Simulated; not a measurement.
# BaMn2Sb2: the cost of one run

Program: an electronic-structure code. Level of theory: DFT PBE, scalar-relativistic, plane waves, PAW. These are calculated values, not measurements.

**1. The starting structure**

It takes space group I4/mmm (No. 139, tetragonal). The conventional cell has a = 4.381 Å, b = 4.381 Å, c = 14.107 Å, α = 90.00°, β = 90.00°, γ = 90.00°. Around Ba (site symmetry 4/mmm) lie 8 Sb at 3.65 Å and 8 Mn at 4.15 Å. Mn (site symmetry -4m2) has 4 Sb at 2.71 Å and 4 Mn at 3.10 Å as nearest neighbours. Sb (site symmetry 4mm) has 4 Mn at 2.71 Å as nearest neighbours.

Structure file:

```cif
data_structure
_symmetry_space_group_name_H-M 'P 1'
_symmetry_Int_Tables_number 1
_cell_length_a 7.7039
_cell_length_b 7.7039
_cell_length_c 7.7039
_cell_angle_alpha 146.964
_cell_angle_beta 146.964
_cell_angle_gamma 47.418
_cell_volume 135.37
loop_
_atom_site_label
_atom_site_type_symbol
_atom_site_fract_x
_atom_site_fract_y
_atom_site_fract_z
_atom_site_occupancy
Ba1 Ba 0.00000 0.00000 0.00000 1
Mn1 Mn 0.75000 0.25000 0.50000 1
Mn2 Mn 0.25000 0.75000 0.50000 1
Sb1 Sb 0.36284 0.36284 0.00000 1
Sb2 Sb 0.63716 0.63716 0.00000 1
```

Starting moments: Mn 4.07, -4.07 μB.

**2. The electronic structure**

input.yaml

```yaml
crystal:
  lattice:
    - [-2.1903686505, 2.1903686505, 7.0536989336]
    - [2.1903686505, -2.1903686505, 7.0536989336]
    - [2.1903686505, 2.1903686505, -7.0536989336]
  atoms:
    - { symbol: Ba, position: [0.0, 0.0, 0.0] }
    - { symbol: Mn, position: [0.75, 0.25, 0.5], spin: 4.07 }
    - { symbol: Mn, position: [0.25, 0.75, 0.5], spin: -4.07 }
    - { symbol: Sb, position: [0.3628441605, 0.3628441605, 0.0] }
    - { symbol: Sb, position: [0.6371558395, 0.6371558395, 0.0] }
basis:
  ecutwfc: 420
  ecutrho_ratio: 4
kpoints:
  mp_grid: { grid: [12, 12, 12] }
  band_path:
    path:
      - [[0.0, 0.0, 0.0], [0.0, 0.0, 0.5], [0.25, 0.25, 0.25], [0.0, 0.5, 0.0], [0.0, 0.0, 0.0], [0.5, 0.5, -0.5], [0.27410686, 0.72589314, -0.27410686]]
      - [[-0.27410686, 0.27410686, 0.27410686], [0.0, 0.0, 0.0]]
      - [[0.0, 0.0, 0.5], [-0.04821371, 0.04821371, 0.5]]
      - [[0.5, 0.5, -0.04821371], [0.5, 0.5, -0.5]]
    npoints: 14
hamiltonian:
  xc: pbe
scf:
  occupations: { method: gaussian, width: 0.05 }
  lower_state_search: "off"
  n_extra_bands: 26
output:
  forces: true
  stress: true
  eigenvalues: true
  populations: true
  dos: { projected: true, de: 0.02, nscf_kmesh: { grid: [18, 18, 18] } }
  bader: true
magnetization:
  spin_polarized: true
checkpoint:
  read: start.run
  write: ck
  compress: false
  write_wavefunctions: false
  write_every: 100000
```

start.run is the folder with the converged state of an earlier run on this cell.

Run with:

```console
$ dft run input.yaml --threads 4 --pin off --max-ram 10240MiB --backend cpu --events-out ev --progress --plain --runs-dir out
```

What time and memory should one allow on 4 threads of Intel Xeon 6975P-C (Granite Rapids), shared host?

About 2 min, with a peak of 4.1 GiB.
